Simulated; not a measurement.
# Hg2P: the cost of one run

Computed with an electronic-structure code (DFT PBE, scalar-relativistic, plane waves, PAW, unless a step's input says otherwise).

### 1 The starting structure

The structure is cubic, space group Fd-3m (No. 227). The conventional cell has a = 8.988 Å, b = 8.988 Å, c = 8.988 Å, α = 90.00°, β = 90.00°, γ = 90.00°. Hg (site symmetry -3m) is surrounded by 2 P at 1.95 Å. P (site symmetry -43m) is surrounded by 4 Hg at 1.95 Å.

Coordinates:

```
Hg P
1.0
     0.00000    4.49418    4.49418
     4.49418    0.00000    4.49418
     4.49418    4.49418    0.00000
Hg P
4 2
Direct
  0.62500 0.62500 0.62500
  0.12500 0.62500 0.62500
  0.62500 0.62500 0.12500
  0.62500 0.12500 0.62500
  0.50000 0.50000 0.50000
  0.75000 0.75000 0.75000
```

This is candidate A: anti-beta-cristobalite type (Fd-3m, No. 227).

(A quick probe on a coarse mesh, which set the mesh and smearing, is not shown.)

### 3 Rough relaxation on the coarse mesh (candidate A)

The input, input.yaml:

```yaml
crystal:
  lattice:
    - [0.0, 4.4941845152, 4.4941845152]
    - [4.4941845152, 0.0, 4.4941845152]
    - [4.4941845152, 4.4941845152, 0.0]
  atoms:
    - { symbol: Hg, position: [0.625, 0.625, 0.625] }
    - { symbol: Hg, position: [0.125, 0.625, 0.625] }
    - { symbol: Hg, position: [0.625, 0.625, 0.125] }
    - { symbol: Hg, position: [0.625, 0.125, 0.625] }
    - { symbol: P, position: [0.5, 0.5, 0.5] }
    - { symbol: P, position: [0.75, 0.75, 0.75] }
basis:
  ecutwfc: 420
kpoints:
  mp_grid: { grid: [4, 4, 4] }
hamiltonian:
  xc: pbe
scf:
  occupations: { method: gaussian, width: 0.1 }
  lower_state_search: "off"
output:
  forces: true
  stress: true
  eigenvalues: true
relax:
  adjacent_minimum: "off"
  f_tol: 0.04
  max_steps: 70
  cell: { stress_tol: 0.4 }
```

Command:

```bash
$ dft run input.yaml --threads 1 --pin off --max-ram 2560MiB --backend cpu --events-out ev --progress --plain --runs-dir out
```

Q: Estimate wall time and peak memory on 1 thread of Arm Neoverse N1, shared host.

About 2.4 min, with a peak of 0.63 GiB.
